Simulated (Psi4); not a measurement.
**AlI (SMILES [Al][I]): B2PLYP/def2-SV(P) (density fitting, core potential, density fitting for correlation, sweep point 1)**

What is the energy change on altering one bond length of AlI at B2PLYP/def2-SV(P) (density fitting, core potential, density fitting for correlation, sweep point 1)? The job is set up through a Python script.

The results are computed with Psi4 1.11.

## (1) The system as given

The species is AlI (2 atoms), meant as a singlet with charge 0. SMILES: `[Al][I]`. The bond length is the measured one.

Bond lengths: Al1–I2 2.537 Å.

## (2) A single-point energy at B2PLYP/def2-SV(P) (density fitting, core potential, density fitting for correlation, sweep point 1)

ali.py reads:

```python
import psi4

psi4.set_memory(1600000000)
psi4.set_num_threads(1)
psi4.set_output_file('psi4.out', False)

mol = psi4.geometry("""
0 1
Al     0.00000000     0.00000000     0.00000000
I      0.00000000     0.00000000     4.79442793
units bohr
symmetry c1
""")

psi4.set_options({
    'basis': 'def2-SV(P)',
    'puream': True,
    'scf_type': 'df',
    'dft_radial_points': 99,
    'dft_spherical_points': 590,
    'num_frozen_docc': 9,
})

e = psi4.energy('b2plyp', molecule=mol)
print(f'b2plyp energy: {e:.10f} Eh')
for k, v in sorted(psi4.core.scalar_variables().items()):
    print(f'{k:45s} {v:18.10f}')
```

Launch:

```
python ali.py
```

psi4.out:

```text
[...]
    !!!  WARNING: ECP capability is in beta. Please check occupations closely.  !!!
[...]
  Running in c1 symmetry.
[...]
  Nuclear repulsion =   67.787023758640586
[...]
  Multiplicity = 1
[...]
  Nalpha       = 19
  Nbeta        = 19
[...]
    Number of basis functions: 44
[...]
   @DF-RKS iter   1:  -539.45516365243839   -3.23821e+00   1.15057e-02 ADIIS/DIIS
[...]
   @DF-RKS iter   8:  -539.64041495384447   -3.16185e-08   3.69227e-07 DIIS
[...]
    Orbital Energies [Eh]
    ---------------------
    Doubly Occupied:
       1A    -57.088496     2A     -7.193964     3A     -5.143854
       4A     -5.139806     5A     -5.139806     6A     -4.487558
       7A     -2.941186     8A     -2.941186     9A     -2.939132
      10A     -2.046384    11A     -2.044584    12A     -2.044584
      13A     -2.040788    14A     -2.040787    15A     -0.763108
      16A     -0.417085    17A     -0.312178    18A     -0.312178
      19A     -0.272141
[...]
  @DF-RKS Final Energy:  -539.64041495384447
   => Energetics <=
    Nuclear Repulsion Energy =             67.7870237586405864
    One-Electron Energy =                -990.3528713396152625
    Two-Electron Energy =                 402.5004010120618432
    DFT Exchange-Correlation Energy =     -19.5749683849315623
    Empirical Dispersion Energy =           0.0000000000000000
    VV10 Nonlocal Energy =                  0.0000000000000000
    Total Energy =                       -539.6404149538444699
[...]
 Multipole Moments:
 ------------------------------------------------------------------------------------
     Multipole            Electronic (a.u.)      Nuclear  (a.u.)        Total (a.u.)
 ------------------------------------------------------------------------------------
 L = 1.  Multiply by 2.5417464519 to convert [e a0] to [Debye]
 Dipole X            :         -0.0000000            0.0000000           -0.0000000
 Dipole Y            :         -0.0000000            0.0000000           -0.0000000
 Dipole Z            :         29.6427610          -30.3836614           -0.7409003
 Magnitude           :                                                    0.7409003
[...]
```

Standard output:

```text
b2plyp energy: -539.6945694075 Eh
B2PLYP DOUBLE-HYBRID CORRECTION ENERGY             -0.0541544536
B2PLYP TOTAL ENERGY                              -539.6945694075
CURRENT ENERGY                                   -539.6945694075
CURRENT REFERENCE ENERGY                         -539.6404149538
DD SOLVATION ENERGY                                 0.0000000000
DFT FUNCTIONAL TOTAL ENERGY                      -539.6404149538
DFT TOTAL ENERGY                                 -539.6945694075
DFT VV10 ENERGY                                     0.0000000000
DFT XC ENERGY                                     -19.5749683849
DOUBLE-HYBRID CORRECTION ENERGY                    -0.0541544536
GRID ELECTRONS ALPHA                               19.0000001668
GRID ELECTRONS BETA                                19.0000001668
GRID ELECTRONS TOTAL                               38.0000003336
NUCLEAR REPULSION ENERGY                           67.7870237586
ONE-ELECTRON ENERGY                              -990.3528713396
PCM POLARIZATION ENERGY                             0.0000000000
PE ENERGY                                           0.0000000000
SCF ITERATION ENERGY                             -539.6404149538
SCF ITERATIONS                                      8.0000000000
SCF TOTAL ENERGY                                 -539.6404149538
TWO-ELECTRON ENERGY                               402.5004010121
XC GRID RADIAL POINTS                              99.0000000000
XC GRID SPHERICAL POINTS                          590.0000000000
XC GRID TOTAL POINTS                           106587.0000000000
```

Run time: 2 s. Hardware: 1 thread of Intel Xeon 6975P-C (Granite Rapids), shared host; peak memory 0.32 GiB.

## (3) The distorted shape

calc.py reads:

```python
import psi4

psi4.set_memory(1600000000)
psi4.set_num_threads(1)
psi4.set_output_file('output.dat', False)

geom = psi4.geometry("""
Al     0.00000000     0.00000000    -2.39730278
I      0.00000000     0.00000000     4.79442793
units au
symmetry c1
""")

psi4.set_options(dict(basis='def2-SV(P)', puream=True, scf_type='df', dft_radial_points=99, dft_spherical_points=590, num_frozen_docc=9))

E = psi4.energy("b2plyp", molecule=geom)
print('E =', round(E, 9))
```

Launch:

```
python calc.py
```

output.dat:

```text
[...]
    !!!  WARNING: ECP capability is in beta. Please check occupations closely.  !!!
[...]
  Running in c1 symmetry.
[...]
  Nuclear repulsion =   45.190791077326089
[...]
  Multiplicity = 1
[...]
  Nalpha       = 19
  Nbeta        = 19
[...]
    Number of basis functions: 44
[...]
   @DF-RKS iter   1:  -539.32755498142387   -3.45603e+00   1.25898e-02 ADIIS/DIIS
[...]
   @DF-RKS iter  10:  -539.57476424012896   -2.60857e-08   1.63399e-07 DIIS
[...]
    Orbital Energies [Eh]
    ---------------------
    Doubly Occupied:
       1A    -57.178207     2A     -7.121983     3A     -5.072986
       4A     -5.066926     5A     -5.066926     6A     -4.572257
       7A     -3.025077     8A     -3.025077     9A     -3.023493
      10A     -1.974231    11A     -1.972386    12A     -1.972386
      13A     -1.966897    14A     -1.966896    15A     -0.670481
      16A     -0.419023    17A     -0.243903    18A     -0.234154
      19A     -0.234154
[...]
  @DF-RKS Final Energy:  -539.57476424012896
   => Energetics <=
    Nuclear Repulsion Energy =             45.1907910773260895
    One-Electron Energy =                -946.0573647100675316
    Two-Electron Energy =                 380.8278309198779539
    DFT Exchange-Correlation Energy =     -19.5360215272655715
    Empirical Dispersion Energy =           0.0000000000000000
    VV10 Nonlocal Energy =                  0.0000000000000000
    Total Energy =                       -539.5747642401290705
[...]
 Multipole Moments:
 ------------------------------------------------------------------------------------
     Multipole            Electronic (a.u.)      Nuclear  (a.u.)        Total (a.u.)
 ------------------------------------------------------------------------------------
 L = 1.  Multiply by 2.5417464519 to convert [e a0] to [Debye]
 Dipole X            :         -0.0000004            0.0000000           -0.0000004
 Dipole Y            :          0.0000008            0.0000000            0.0000008
 Dipole Z            :         41.6605520          -45.5760549           -3.9155029
 Magnitude           :                                                    3.9155029
[...]
```

Standard output:

```text
E = -539.627339967
```

Wall time 2 s (1 thread of Intel Xeon 6975P-C (Granite Rapids), shared host); peak memory 0.31 GiB.

## (4) What came out

At B2PLYP/def2-SV(P) (density fitting, core potential, density fitting for correlation, sweep point 1), 9 core orbitals frozen:

| quantity | value |
| --- | --- |
| first shape: total energy | -539.69457 Eh |
| first shape: HOMO energy (SCF part's orbitals) | -7.41 eV |
| first shape: LUMO energy (SCF part's orbitals) | -0.87 eV |
| first shape: HOMO–LUMO gap (SCF part's orbitals) | 6.54 eV |
| distorted shape: total energy | -539.62734 Eh |
| distorted shape: HOMO energy (SCF part's orbitals) | -6.37 eV |
| distorted shape: LUMO energy (SCF part's orbitals) | -2.35 eV |
| distorted shape: HOMO–LUMO gap (SCF part's orbitals) | 4.02 eV |
| energy change with the Al1–I2 bond stretched from 2.537 to 3.806 Å | 1.829 eV |

With the Al1–I2 bond stretched from 2.537 to 3.806 Å the energy rises by 1.83 eV (177 kJ/mol). The first shape isn't relaxed at this level, so the change isn't measured from a minimum.
